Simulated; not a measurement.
# C3H10Si (trimethylsilane) at B3LYP/6-31G(d) (Cartesian functions)

What is the vertical ionisation energy of C3H10Si (trimethylsilane) at B3LYP/6-31G* (Cartesian functions)? 

Program for the calculation: unnamed code.

46 further runs of the same task are left out: 1 that didn't finish, 45 set aside as unsound or not needed.

## 1. The system as given

The species is C3H10Si (14 atoms), meant as a singlet with charge 0. As SMILES, `C[SiH](C)C`. The coordinates come from a PBE0-D4/def2-TZVP relaxation.

Bond lengths: C1–Si2 1.874 Å, Si2–C3 1.874 Å, Si2–C4 1.874 Å, C1–H5 1.093 Å, C1–H6 1.093 Å, C1–H7 1.094 Å, Si2–H8 1.494 Å, C3–H9 1.094 Å, C3–H10 1.093 Å, C3–H11 1.093 Å, C4–H12 1.093 Å, C4–H13 1.094 Å, C4–H14 1.093 Å. Some angles: C1–Si2–C3 110.3°, C1–Si2–C4 110.3°, C3–Si2–C4 110.3°, C1–Si2–H8 108.6°, C3–Si2–H8 108.6°, C4–Si2–H8 108.6°, Si2–C1–H5 111.2°, Si2–C1–H6 111.1°, Si2–C1–H7 110.9°, Si2–C3–H9 110.9°.

## 2. The energy at B3LYP/6-31G(d) (Cartesian functions)

Input file molecule.yaml:

```yaml
crystal:
  periodic: [false, false, false]
  atoms:
    - symbol: C
      position_ang: [-0.956800, 1.082600, -1.038400]
    - symbol: Si
      position_ang: [-0.338800, -0.014600, 0.348900]
    - symbol: C
      position_ang: [1.239400, 0.684100, 1.077800]
    - symbol: C
      position_ang: [-0.051300, -1.756700, -0.277600]
    - symbol: H
      position_ang: [-1.888100, 0.697200, -1.460900]
    - symbol: H
      position_ang: [-1.145900, 2.098700, -0.683100]
    - symbol: H
      position_ang: [-0.221600, 1.141300, -1.845900]
    - symbol: H
      position_ang: [-1.379500, -0.059300, 1.420400]
    - symbol: H
      position_ang: [2.029000, 0.733500, 0.322800]
    - symbol: H
      position_ang: [1.601800, 0.063500, 1.901200]
    - symbol: H
      position_ang: [1.081800, 1.694100, 1.464300]
    - symbol: H
      position_ang: [-0.968800, -2.184000, -0.689800]
    - symbol: H
      position_ang: [0.706900, -1.767300, -1.065700]
    - symbol: H
      position_ang: [0.291900, -2.413100, 0.526000]
basis:
  gaussian: {orbitals: "6-31G*"}
magnetization: {spin_polarized: false}
hamiltonian: {xc: {name: B3LYP}}
accuracy: high
output: {orbitals: {seedname: orbitals}}
```

Launch:

```sh
$ dft run molecule.yaml --threads 1 --pin off --max-ram 3480MiB --events-out events.jsonl --progress --plain --runs-dir runs
```

Output:

```text
Warning: RAYON_NUM_THREADS=1 ignored (pool sized by the plan → 1); use --threads N
Functional definition: B3LYP
  name "B3LYP"
  parameter a0 = 0.2
  parameter ax = 0.72
  parameter ac = 0.81
  exchange = (1 - a0 - ax)*slater_x + ax*b88_x + a0*exact_x
  correlation = (1 - ac)*vwn_rpa_c + ac*lyp_c
2082 factors; integrals over basis functions are off by at most 3.9e-9 eV
mean field evaluation 1: about -11141.8061 eV, gradient 6.9e1 eV
mean field evaluation 2: about -11137.8658 eV, gradient 7.6e1 eV
mean field evaluation 4: about -11152.7873 eV, gradient 1.1e0 eV
mean field evaluation 8: about -11152.9790 eV, gradient 6.6e-2 eV
mean field evaluation 16: about -11152.9790 eV, gradient 2.1e-6 eV
mean field -11152.97901253 eV, -409.8644189498 hartree, gradient 5.6e-8 eV, S^2 0.000000; 0 other end points of the search recorded, 0 dependent functions left out
reference -11152.97905259 eV, -409.8644204218 hartree; 21, 21 occupied and 63, 63 virtual orbitals, 2082 factors
Total energy: -11152.97905259 eV, -409.8644204218 hartree
```

It took 9.6 s on 1 thread of Arm Neoverse V1, shared host; peak memory 0.3 GiB.

## 3. The doublet cation at the same level

Input file input.yaml:

```yaml
crystal:
  periodic: [false, false, false]
  atoms:
    - {symbol: C, position_ang: [-0.956800, 1.082600, -1.038400]}
    - {symbol: Si, position_ang: [-0.338800, -0.014600, 0.348900]}
    - {symbol: C, position_ang: [1.239400, 0.684100, 1.077800]}
    - {symbol: C, position_ang: [-0.051300, -1.756700, -0.277600]}
    - {symbol: H, position_ang: [-1.888100, 0.697200, -1.460900]}
    - {symbol: H, position_ang: [-1.145900, 2.098700, -0.683100]}
    - {symbol: H, position_ang: [-0.221600, 1.141300, -1.845900]}
    - {symbol: H, position_ang: [-1.379500, -0.059300, 1.420400]}
    - {symbol: H, position_ang: [2.029000, 0.733500, 0.322800]}
    - {symbol: H, position_ang: [1.601800, 0.063500, 1.901200]}
    - {symbol: H, position_ang: [1.081800, 1.694100, 1.464300]}
    - {symbol: H, position_ang: [-0.968800, -2.184000, -0.689800]}
    - {symbol: H, position_ang: [0.706900, -1.767300, -1.065700]}
    - {symbol: H, position_ang: [0.291900, -2.413100, 0.526000]}
basis:
  gaussian: {orbitals: "6-31G*"}
output: {orbitals: {seedname: orbitals}}
magnetization: {spin_polarized: true, initial_magnetization: 1}
total_charge: 1
hamiltonian: {xc: {name: B3LYP}}
accuracy: high
```

Launch:

```sh
$ dft run input.yaml --threads 1 --pin off --max-ram 3480MiB --events-out events.jsonl --progress --plain --runs-dir runs
```

Output:

```text
Warning: RAYON_NUM_THREADS=1 ignored (pool sized by the plan → 1); use --threads N
Functional definition: B3LYP
  name "B3LYP"
  parameter a0 = 0.2
  parameter ax = 0.72
  parameter ac = 0.81
  exchange = (1 - a0 - ax)*slater_x + ax*b88_x + a0*exact_x
  correlation = (1 - ac)*vwn_rpa_c + ac*lyp_c
2082 factors; integrals over basis functions are off by at most 4.0e-9 eV
mean field evaluation 1: about -11124.1211 eV, gradient 6.2e1 eV
mean field evaluation 2: about -11112.4050 eV, gradient 7.3e1 eV
mean field evaluation 4: about -11140.7378 eV, gradient 1.5e1 eV
mean field evaluation 8: about -11142.3977 eV, gradient 9.0e-1 eV
mean field evaluation 16: about -11142.6066 eV, gradient 2.9e-2 eV
mean field evaluation 32: about -11142.6066 eV, gradient 3.7e-7 eV
mean field evaluation 64: about -11142.6068 eV, gradient 1.8e-3 eV
mean field evaluation 96: about -11142.5213 eV, gradient 3.3e-1 eV
mean field -11142.60681180 eV, -409.4832476036 hartree, gradient 3.1e-8 eV, S^2 0.754484; 12 other end points of the search recorded, 0 dependent functions left out
reference -11142.60685073 eV, -409.4832490340 hartree; 21, 20 occupied and 63, 64 virtual orbitals, 2082 factors
Total energy: -11142.60685073 eV, -409.4832490340 hartree
```

Wall time 77 s (1 thread of Arm Neoverse V1, shared host); peak memory 0.45 GiB.

## 4. What came out

At B3LYP/6-31G* (Cartesian functions):

| quantity | value |
| --- | --- |
| singlet C3H10Si: total energy | -409.86442 Eh |
| singlet C3H10Si: HOMO energy | -8.10 eV |
| singlet C3H10Si: LUMO energy | 2.20 eV |
| singlet C3H10Si: HOMO–LUMO gap | 10.30 eV |
| doublet cation: total energy | -409.48325 Eh |
| doublet cation: HOMO energy (highest over α and β) | -13.87 eV |
| doublet cation: LUMO energy (lowest over α and β) | -12.62 eV |
| doublet cation: ⟨S²⟩ | 0.754 |
| vertical ionisation energy (to the doublet cation) | 10.372 eV |

What this shows: The vertical ionisation energy comes to 10.37 eV (1001 kJ/mol). The negative HOMO energy of the first species, 8.10 eV, lies 2.27 eV below that difference.
